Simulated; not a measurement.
This script for vertical spin-state energies of CH₅AlFNS, SMILES N[C](F)([AlH2])S with the DFT code, driven from Python holds a mistake.

`ch5alfns_spin.py`:
```python
'''Gap between spin states of CH5AlFNS at one geometry.'''

import dft as az

mol = (
    az.Crystal.molecule()
    .atom('N', (-0.4017, 0.5479, 1.1781))
    .atom('C', (0.3372, 0.1609, 0.0154))
    .atom('F', (1.6547, 0.2952, 0.2913))
    .atom('Al', (0.0444, -1.7475, -0.3861))
    .atom('S', (-0.0592, 1.1543, -1.4737))
    .atom('H', (-1.4613, 0.6205, 0.8961))
    .atom('H', (-0.158, 1.5788, 1.4051))
    .atom('H', (0.7589, -2.4616, -1.6006))
    .atom('H', (-1.0785, -2.5499, 0.5468))
    .atom('H', (0.4465, 2.3502, -0.8695))
)

job = (
    mol
    .basis(gaussian='6-31G*')
    .functional('pbe')
)
found = {}
for unpaired in [0, 2]:
    rep = job.spin('collinear', total=unpaired).run().report
    s = unpaired / 2
    found[unpaired] = rep['free_energy_ev']
    print(f'2S+1 = {unpaired + 1}: E = {found[unpaired]:.5f} eV, <S^2> = {abs(rep["mean_field"]["state"]["spin_squared"]):.3f} (pure state {s * (s + 1):.2f})')
lowest = min(found, key=found.get)
for unpaired, e in found.items():
    print(f'multiplicity {unpaired + 1}: {(e - found[lowest]):.3f} eV above the lowest')
```

```console
$ python ch5alfns_spin.py
Traceback (most recent call last):
  File "ch5alfns_spin.py", line 21, in <module>
    .basis(gaussian='6-31G*')
     ^^^^^
AttributeError: 'Crystal' object has no attribute 'basis'
```

Why does it end like this?

The fault: settings are called on the crystal, without .calculation(). The change:

```diff
--- before
+++ after
@@ -19,3 +19,3 @@
 job = (
-    mol
+    mol.calculation()
     .basis(gaussian='6-31G*')
```

The mended script runs so:

```console
$ python ch5alfns_spin.py
2S+1 = 1: E = -22740.74501 eV, <S^2> = 0.000 (pure state 0.00)
2S+1 = 3: E = -22737.39538 eV, <S^2> = 2.004 (pure state 2.00)
multiplicity 1: 0.000 eV above the lowest
multiplicity 3: 3.350 eV above the lowest
```

Reading the output:
- Total energies depend on the basis set; only differences at equal settings carry meaning.
- The geometry is a force-field or estimated start, not a minimum of this method, and the basis set is short of its limit. All parts are taken at fixed geometry, without zero-point energy.
- Timing: 13 s on 1 thread of Intel(R) Xeon(R) 6975P-C (Granite Rapids) (shared host), peak memory 0.25 GiB.

(Lines on the test bed's own set-up are left out of the output.)
